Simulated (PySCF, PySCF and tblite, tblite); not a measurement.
# C₅H₇N₃S: a path driven as rotation about a bond, and NMR exchange, part 2 of 2

PySCF and tblite. Atoms count from 0. Earlier steps stand in the parts before.

## 9. Kinetics and line shapes

Job settings and geometry (Å):

```
{"job": {"smiles": "C=NCc1sncc1N", "charge": 0, "mult": 1, "motion": "rotation", "what": "imine", "atoms": [0, 1], "drives": [{"terms": [["t", [9, 0, 1, 2], 0.5], ["t", [10, 0, 1, 2], 0.5]], "by": 180, "n": 12}], "study": "path", "level": {"kind": "nmr", "xc": "BP86", "basis": "pcSseg-1"}, "fields": [270, 700, 800], "first": 4, "seed": 725, "kind": "path"}, "charge": 0, "multiplicity": 1}
C      2.486878     1.096114    -0.621253
N      1.495189     0.800656     0.080201
C      1.182869    -0.576908     0.352389
C     -0.199291    -0.867193    -0.135980
S     -0.616886    -2.299935    -1.003496
N     -2.184267    -1.887098    -1.164224
C     -2.426640    -0.731860    -0.606881
C     -1.324924    -0.084155     0.006846
N     -1.381622     1.099730     0.711907
H      2.688200     2.139631    -0.815029
H      3.177894     0.365126    -1.053994
H      1.215794    -0.696528     1.443502
H      1.899434    -1.277781    -0.103179
H     -3.429561    -0.341417    -0.640829
H     -0.477074     1.540549     0.814425
H     -2.113591     1.730014     0.422129
```

Log:

```text
stationary points (kcal/mol above the start)
  n  kind          group   xTB      DFT    lowest mode
  0  minimum      C1       0.00     0.00      46.3
  1  saddle       C1      22.61    28.45    -453.0
  2  minimum      C1       1.27     1.57      37.1

GFN2-xTB energies: T/K, barrier G, reaction G (kcal/mol), k forward, k back (1/s)
 150.00    20.71     1.07   2.09e-18   7.54e-17
 200.00    20.68     1.04   1.06e-10   1.45e-09
 250.00    20.64     1.01   4.74e-06   3.61e-05
 298.15    20.59     0.98    0.00498     0.0258
 350.00    20.55     0.94       1.08       4.14
 400.00    20.51     0.90       52.1        161
 500.00    20.43     0.82   1.22e+04   2.78e+04

BP86/pcSseg-1 + D3(BJ) energies: T/K, barrier G, reaction G (kcal/mol), k forward, k back (1/s)
 150.00    26.55     1.37   6.47e-27   6.36e-25
 200.00    26.52     1.34   4.39e-17   1.28e-15
 250.00    26.48     1.31   3.72e-11   5.17e-10
 298.15    26.44     1.27   2.61e-07   2.24e-06
 350.00    26.39     1.24   0.000243    0.00143
 400.00    26.35     1.20     0.0336      0.151
 500.00    26.27     1.11       34.3        105
```

Barriers by level (kcal/mol; entropies in cal/(mol K)). Zero-point and thermal terms come from xTB in every row. ΔG‡ leaves symmetry out; the rate counts one path; effective ΔG‡, where given, is the barrier that would give that rate by Eyring's equation alone:

| level | ΔE‡ | with zero-point | ΔH‡ | ΔS‡ | ΔG‡ (298 K) | ΔE of reaction | k at 298 K (1/s) | effective ΔG‡ |
| --- | --- | --- | --- | --- | --- | --- | --- | --- |
| GFN2-xTB | 22.61 | 20.72 | 20.79 | 0.7 | 20.59 | 1.27 | 0.005 | 20.59 |
| BP86/pcSseg-1 + D3(BJ) | 28.45 | 26.56 | 26.63 | 0.7 | 26.44 | 1.57 | 2.6e-07 | 26.44 |

Sites that the driver pairs across this motion, and where their lines would merge (no couplings; faster rotations or exchange between molecules can average them sooner):

| nucleus | sites: shielding (ppm) | proton frequency (MHz) | spread (Hz) | coalescence (K) | lines at 298 K |
| --- | --- | --- | --- | --- | --- |
| 1H | H14: 26.00; H14 (end): 28.54 | 800 | 2028 | 581 | – |
| 13C | C2: 115.9; C2 (end): 124.8 | 800 | 1800 | 578 | – |
| 15N | N1: -123.8; N1 (end): -138.5 | 800 | 1193 | 568 | – |
| 15N | N5: -60.9; N5 (end): -69.3 | 800 | 686 | 555 | – |
| 1H | H12: 27.30; H12 (end): 26.49 | 800 | 649 | 553 | – |
| 15N | N8: 193.7; N8 (end): 199.9 | 800 | 510 | 548 | – |
| 13C | C7: 35.7; C7 (end): 38.1 | 800 | 477 | 546 | – |
| 1H | H10: 23.91; H10 (end): 24.25 | 800 | 275 | 534 | – |

Rows that set an atom against itself at the end compare its shielding in the two forms.

## 10. Shieldings, start: OLYP/pcSseg-1

Job settings and geometry (Å):

```
{"job": {"kind": "nmr", "xc": "OLYP", "basis": "pcSseg-1", "pop": false}, "charge": 0, "multiplicity": 1}
C      2.486878     1.096114    -0.621253
N      1.495189     0.800656     0.080201
C      1.182869    -0.576908     0.352389
C     -0.199291    -0.867193    -0.135980
S     -0.616886    -2.299935    -1.003496
N     -2.184267    -1.887098    -1.164224
C     -2.426640    -0.731860    -0.606881
C     -1.324924    -0.084155     0.006846
N     -1.381622     1.099730     0.711907
H      2.688200     2.139631    -0.815029
H      3.177894     0.365126    -1.053994
H      1.215794    -0.696528     1.443502
H      1.899434    -1.277781    -0.103179
H     -3.429561    -0.341417    -0.640829
H     -0.477074     1.540549     0.814425
H     -2.113591     1.730014     0.422129
```

Log:

```text
coarse grid: 14584 points
cycle   1  E = -756.8654441894  dE =  1.422e+00  |g| = 5.544e-01  |ddm| = 4.093e+00
cycle   2  E = -756.6605293277  dE =  2.049e-01  |g| = 1.054e+00  |ddm| = 1.923e+00
cycle   3  E = -756.9252738493  dE = -2.647e-01  |g| = 2.701e-01  |ddm| = 1.455e+00
cycle   4  E = -756.9433076701  dE = -1.803e-02  |g| = 8.407e-02  |ddm| = 3.383e-01
cycle   5  E = -756.9446125768  dE = -1.305e-03  |g| = 4.629e-02  |ddm| = 1.346e-01
cycle   6  E = -756.9450722498  dE = -4.597e-04  |g| = 2.044e-02  |ddm| = 5.535e-02
cycle   7  E = -756.9451643072  dE = -9.206e-05  |g| = 4.508e-03  |ddm| = 1.957e-02
cycle   8  E = -756.9451687604  dE = -4.453e-06  |g| = 8.639e-04  |ddm| = 4.916e-03
final grid: 138368 points
cycle   9  E = -756.9799642806  dE = -1.087e-04  |g| = 1.214e-02  |ddm| = 6.299e-02
cycle  10  E = -756.9798221183  dE =  1.422e-04  |g| = 2.504e-02  |ddm| = 4.300e-02
cycle  11  E = -756.9799987867  dE = -1.767e-04  |g| = 5.010e-03  |ddm| = 3.391e-02
cycle  12  E = -756.9800052155  dE = -6.429e-06  |g| = 1.427e-03  |ddm| = 6.340e-03
cycle  13  E = -756.9800055950  dE = -3.794e-07  |g| = 5.659e-04  |ddm| = 1.504e-03
cycle  14  E = -756.9800056646  dE = -6.963e-08  |g| = 1.965e-04  |ddm| = 7.012e-04
cycle  15  E = -756.9800056734  dE = -8.829e-09  |g| = 6.774e-05  |ddm| = 2.459e-04
cycle  16  E = -756.9800056746  dE = -1.181e-09  |g| = 2.041e-05  |ddm| = 9.390e-05
cycle  17  E = -756.9800056747  dE = -8.868e-11  |g| = 7.475e-06  |ddm| = 2.284e-05
converged SCF energy = -756.9800056747

GIAO shielding tensors (ppm)
atom      isotropic    diamagn.    paramagn.     s11        s22        s33       span
  0 C       35.520     251.940    -216.421    -52.704     47.421    111.842    164.546
  1 N     -112.189     330.293    -442.482   -448.726   -151.594    263.753    712.479
  2 C      118.869     244.396    -125.527     96.434    107.733    152.439     56.005
  3 C       52.196     262.616    -210.420      0.557     35.194    120.838    120.281
  4 S      148.696    1059.437    -910.742    -41.387    182.557    304.916    346.303
  5 N      -51.274     332.476    -383.750   -278.671    -99.506    224.355    503.026
  6 C       39.840     250.819    -210.978    -26.057     43.117    102.461    128.518
  7 C       41.844     250.374    -208.531    -15.197     21.865    118.863    134.059
  8 N      195.568     319.161    -123.593    160.212    194.001    232.492     72.280
  9 H       24.580      29.923      -5.343     22.708     24.164     26.869      4.161
 10 H       24.031      29.750      -5.720     21.148     24.228     26.716      5.567
 11 H       26.108      29.188      -3.080     23.956     24.580     29.788      5.832
 12 H       27.389      30.993      -3.604     22.751     28.704     30.713      7.962
 13 H       23.994      29.367      -5.372     20.924     25.214     25.845      4.921
 14 H       26.086      33.824      -7.738     16.815     26.683     34.761     17.947
 15 H       28.286      32.061      -3.776     21.580     26.751     36.527     14.947
```

Run time: 38 s. Hardware: 1 thread of Arm Neoverse V2, shared host; peak memory 0.76 GiB.

In short: HOMO -4.66 eV, LUMO -1.61 eV; dipole 3.58 D.

## 11. Single-point energy, saddle of leg 1: OLYP/pcSseg-1

Job settings and geometry (Å):

```
{"job": {"kind": "sp", "xc": "OLYP", "basis": "pcSseg-1", "pop": false}, "charge": 0, "multiplicity": 1}
C      2.347787     1.297981    -0.475159
N      1.805523     0.277813    -0.056205
C      1.218317    -0.890590     0.395952
C     -0.232185    -1.019962     0.011457
S     -0.883571    -2.418743    -0.766513
N     -2.389932    -1.808768    -0.873867
C     -2.447911    -0.608234    -0.364891
C     -1.238680    -0.090149     0.162129
N     -1.117697     1.126112     0.810095
H      1.785683     2.124541    -0.939867
H      3.434574     1.459192    -0.409692
H      1.312300    -0.899283     1.491920
H      1.771175    -1.763157     0.018872
H     -3.390609    -0.087640    -0.369653
H     -0.174642     1.485435     0.832209
H     -1.800135     1.815453     0.533212
```

Log:

```text
coarse grid: 14584 points
cycle   1  E = -756.8195729592  dE =  1.506e+00  |g| = 5.714e-01  |ddm| = 4.136e+00
cycle   2  E = -756.6199187494  dE =  1.997e-01  |g| = 1.064e+00  |ddm| = 2.172e+00
cycle   3  E = -756.8846205787  dE = -2.647e-01  |g| = 2.538e-01  |ddm| = 1.610e+00
cycle   4  E = -756.9000647677  dE = -1.544e-02  |g| = 8.187e-02  |ddm| = 3.166e-01
cycle   5  E = -756.9012533578  dE = -1.189e-03  |g| = 4.793e-02  |ddm| = 1.378e-01
cycle   6  E = -756.9017673498  dE = -5.140e-04  |g| = 1.885e-02  |ddm| = 5.685e-02
cycle   7  E = -756.9018452854  dE = -7.794e-05  |g| = 4.707e-03  |ddm| = 1.953e-02
cycle   8  E = -756.9018500662  dE = -4.781e-06  |g| = 1.150e-03  |ddm| = 5.707e-03
final grid: 138368 points
cycle   9  E = -756.9362861695  dE = -1.018e-04  |g| = 1.162e-02  |ddm| = 6.432e-02
cycle  10  E = -756.9361606566  dE =  1.255e-04  |g| = 2.365e-02  |ddm| = 4.222e-02
cycle  11  E = -756.9363178124  dE = -1.572e-04  |g| = 4.618e-03  |ddm| = 3.259e-02
cycle  12  E = -756.9363233419  dE = -5.530e-06  |g| = 1.417e-03  |ddm| = 6.502e-03
cycle  13  E = -756.9363237396  dE = -3.977e-07  |g| = 5.044e-04  |ddm| = 1.478e-03
cycle  14  E = -756.9363237971  dE = -5.742e-08  |g| = 1.455e-04  |ddm| = 6.179e-04
cycle  15  E = -756.9363238013  dE = -4.289e-09  |g| = 6.710e-05  |ddm| = 2.069e-04
cycle  16  E = -756.9363238025  dE = -1.123e-09  |g| = 2.178e-05  |ddm| = 9.378e-05
cycle  17  E = -756.9363238026  dE = -1.128e-10  |g| = 7.452e-06  |ddm| = 2.663e-05
converged SCF energy = -756.9363238026
```

Run time: 27 s. Hardware: 1 thread of Arm Neoverse V2, shared host; peak memory 0.54 GiB.

In short: HOMO -4.47 eV, LUMO -1.47 eV; dipole 3.52 D.

## 12. Shieldings, end: OLYP/pcSseg-1

Job settings and geometry (Å):

```
{"job": {"kind": "nmr", "xc": "OLYP", "basis": "pcSseg-1", "pop": false}, "charge": 0, "multiplicity": 1}
C      1.937933     0.917064    -1.033141
N      2.197692     0.257224    -0.003080
C      1.325860    -0.771580     0.506599
C     -0.043250    -0.855738    -0.081738
S     -0.523840    -2.069537    -1.216272
N     -2.033659    -1.484951    -1.386686
C     -2.215307    -0.424004    -0.648408
C     -1.106116    -0.000277     0.125341
N     -1.129707     1.054637     1.018402
H      1.041516     0.806723    -1.652003
H      2.655508     1.660713    -1.348074
H      1.260911    -0.600744     1.588436
H      1.856711    -1.717753     0.362540
H     -3.175113     0.063628    -0.666961
H     -0.228837     1.447991     1.243221
H     -1.835663     1.749603     0.832627
```

Log:

```text
coarse grid: 14584 points
cycle   1  E = -756.8631817164  dE =  1.412e+00  |g| = 5.505e-01  |ddm| = 4.106e+00
cycle   2  E = -756.7093085804  dE =  1.539e-01  |g| = 9.627e-01  |ddm| = 1.764e+00
cycle   3  E = -756.9228629710  dE = -2.136e-01  |g| = 2.594e-01  |ddm| = 1.261e+00
cycle   4  E = -756.9388178753  dE = -1.595e-02  |g| = 9.184e-02  |ddm| = 3.338e-01
cycle   5  E = -756.9405833589  dE = -1.765e-03  |g| = 4.117e-02  |ddm| = 1.372e-01
cycle   6  E = -756.9409577805  dE = -3.744e-04  |g| = 1.793e-02  |ddm| = 4.979e-02
cycle   7  E = -756.9410267873  dE = -6.901e-05  |g| = 4.713e-03  |ddm| = 1.705e-02
cycle   8  E = -756.9410314745  dE = -4.687e-06  |g| = 1.183e-03  |ddm| = 5.050e-03
final grid: 138368 points
cycle   9  E = -756.9759018857  dE = -1.182e-04  |g| = 1.186e-02  |ddm| = 7.004e-02
cycle  10  E = -756.9757843890  dE =  1.175e-04  |g| = 2.343e-02  |ddm| = 3.889e-02
cycle  11  E = -756.9759343348  dE = -1.499e-04  |g| = 4.355e-03  |ddm| = 3.092e-02
cycle  12  E = -756.9759391687  dE = -4.834e-06  |g| = 1.622e-03  |ddm| = 6.720e-03
cycle  13  E = -756.9759397647  dE = -5.960e-07  |g| = 5.098e-04  |ddm| = 1.717e-03
cycle  14  E = -756.9759398232  dE = -5.855e-08  |g| = 1.475e-04  |ddm| = 5.458e-04
cycle  15  E = -756.9759398277  dE = -4.521e-09  |g| = 7.188e-05  |ddm| = 2.032e-04
cycle  16  E = -756.9759398289  dE = -1.145e-09  |g| = 2.357e-05  |ddm| = 8.817e-05
cycle  17  E = -756.9759398290  dE = -1.198e-10  |g| = 9.120e-06  |ddm| = 3.090e-05
converged SCF energy = -756.9759398290

GIAO shielding tensors (ppm)
atom      isotropic    diamagn.    paramagn.     s11        s22        s33       span
  0 C       35.941     255.914    -219.972    -60.926     35.849    132.901    193.827
  1 N     -124.982     325.725    -450.707   -491.313   -140.919    257.286    748.599
  2 C      127.022     243.432    -116.410    104.484    116.194    160.387     55.904
  3 C       52.386     265.658    -213.272     -2.945     36.028    124.076    127.021
  4 S      129.548    1059.927    -930.378    -63.123    174.206    277.563    340.686
  5 N      -58.632     331.643    -390.275   -295.592   -109.589    229.287    524.879
  6 C       40.087     251.159    -211.072    -26.464     44.646    102.080    128.544
  7 C       44.150     252.961    -208.811    -17.595     28.826    121.219    138.814
  8 N      200.940     319.083    -118.144    164.944    190.341    247.534     82.590
  9 H       24.369      32.985      -8.615     21.959     23.752     27.397      5.437
 10 H       24.334      28.648      -4.314     23.145     24.568     25.289      2.145
 11 H       26.196      30.202      -4.006     22.883     25.439     30.267      7.384
 12 H       26.591      28.981      -2.390     21.958     27.221     30.594      8.636
 13 H       23.849      30.087      -6.238     20.798     25.069     25.680      4.882
 14 H       28.566      35.154      -6.589     21.203     28.944     35.550     14.347
 15 H       28.255      32.653      -4.399     21.252     26.625     36.888     15.636
```

Wall time 38 s (1 thread of Arm Neoverse V2, shared host); peak memory 0.76 GiB.

In short: HOMO -4.96 eV, LUMO -1.37 eV; dipole 2.78 D.

## 13. Second level: OLYP/pcSseg-1 + D3(BJ)

The job, as its differences from that of step 9:

```diff
@@ -1,2 +1,2 @@
-{"job": {"smiles": "C=NCc1sncc1N", "charge": 0, "mult": 1, "motion": "rotation", "what": "imine", "atoms": [0, 1], "drives": [{"terms": [["t", [9, 0, 1, 2], 0.5], ["t", [10, 0, 1, 2], 0.5]], "by": 180, "n": 12}], "study": "path", "level": {"kind": "nmr", "xc": "BP86", "basis": "pcSseg-1"}, "fields": [270, 700, 800], "first": 4, "seed": 725, "kind": "path"}, "charge": 0, "multiplicity": 1}
+{"job": {"smiles": "C=NCc1sncc1N", "charge": 0, "mult": 1, "motion": "rotation", "what": "imine", "atoms": [0, 1], "drives": [{"terms": [["t", [9, 0, 1, 2], 0.5], ["t", [10, 0, 1, 2], 0.5]], "by": 180, "n": 12}], "study": "path", "level": {"kind": "nmr", "xc": "OLYP", "basis": "pcSseg-1", "wide": true}, "fields": [270, 700, 800], "first": 4, "seed": 725, "kind": "pathvar"}, "charge": 0, "multiplicity": 1}
 C      2.486878     1.096114    -0.621253
```

Log:

```text
stationary points (kcal/mol above the start)
  n  kind          group   xTB      DFT    lowest mode
  0  minimum      C1       0.00     0.00      46.3
  1  saddle       C1      22.61    28.67    -453.0
  2  minimum      C1       1.27     1.37      37.1

GFN2-xTB energies: T/K, barrier G, reaction G (kcal/mol), k forward, k back (1/s)
 150.00    20.71     1.07   2.09e-18   7.54e-17
 200.00    20.68     1.04   1.06e-10   1.45e-09
 250.00    20.64     1.01   4.74e-06   3.61e-05
 298.15    20.59     0.98    0.00498     0.0258
 350.00    20.55     0.94       1.08       4.14
 400.00    20.51     0.90       52.1        161
 500.00    20.43     0.82   1.22e+04   2.78e+04

BP86/pcSseg-1 + D3(BJ) energies: T/K, barrier G, reaction G (kcal/mol), k forward, k back (1/s)
 150.00    26.55     1.37   6.47e-27   6.36e-25
 200.00    26.52     1.34   4.39e-17   1.28e-15
 250.00    26.48     1.31   3.72e-11   5.17e-10
 298.15    26.44     1.27   2.61e-07   2.24e-06
 350.00    26.39     1.24   0.000243    0.00143
 400.00    26.35     1.20     0.0336      0.151
 500.00    26.27     1.11       34.3        105

OLYP/pcSseg-1 + D3(BJ) energies: T/K, barrier G, reaction G (kcal/mol), k forward, k back (1/s)
 150.00    26.77     1.17   3.06e-27   1.55e-25
 200.00    26.74     1.14    2.5e-17   4.42e-16
 250.00    26.70     1.11   2.37e-11   2.21e-10
 298.15    26.66     1.08   1.79e-07    1.1e-06
 350.00    26.61     1.04   0.000176   0.000783
 400.00    26.57     1.00     0.0254     0.0891
 500.00    26.49     0.92       27.4       68.9
```

Barriers by level (kcal/mol; entropies in cal/(mol K)). Zero-point and thermal terms come from xTB in every row. ΔG‡ leaves symmetry out; the rate counts one path; effective ΔG‡, where given, is the barrier that would give that rate by Eyring's equation alone:

| level | ΔE‡ | with zero-point | ΔH‡ | ΔS‡ | ΔG‡ (298 K) | ΔE of reaction | k at 298 K (1/s) | effective ΔG‡ |
| --- | --- | --- | --- | --- | --- | --- | --- | --- |
| GFN2-xTB | 22.61 | 20.72 | 20.79 | 0.7 | 20.59 | 1.27 | 0.005 | 20.59 |
| BP86/pcSseg-1 + D3(BJ) | 28.45 | 26.56 | 26.63 | 0.7 | 26.44 | 1.57 | 2.6e-07 | 26.44 |
| OLYP/pcSseg-1 + D3(BJ) | 28.67 | 26.78 | 26.86 | 0.7 | 26.66 | 1.37 | 1.8e-07 | 26.66 |

## 14. Outcome

What follows sums up all 2 parts.

| quantity | value |
| --- | --- |
| barrier (BP86/pcSseg-1 + D3(BJ)) | ΔE‡ 28.4, ΔG‡(298 K) 26.4 kcal/mol |
| barrier (GFN2-xTB) | ΔE‡ 22.6 kcal/mol |
| rate at 298 K | 2.6e-07 s⁻¹ |
| end of the path | 1.6 kcal/mol from the start |
| stages that failed or stayed incomplete | 1 |

What this shows: The saddle has a nearly straight angle, C0–N1–C2 (178°), which it lacks at the start: the motion passes through an in-plane inversion or a T-shaped form rather than a plain rotation or pyramidal inversion. DFT puts the top 28.4 kcal/mol above the start (xTB: 22.6); the rate from the DFT barrier is 2.6e-07 s⁻¹ at 298 K. An error of 1.4 kcal/mol changes that rate tenfold. OLYP/pcSseg-1 + D3(BJ) moves the barrier from 28.4 to 28.7 kcal/mol.
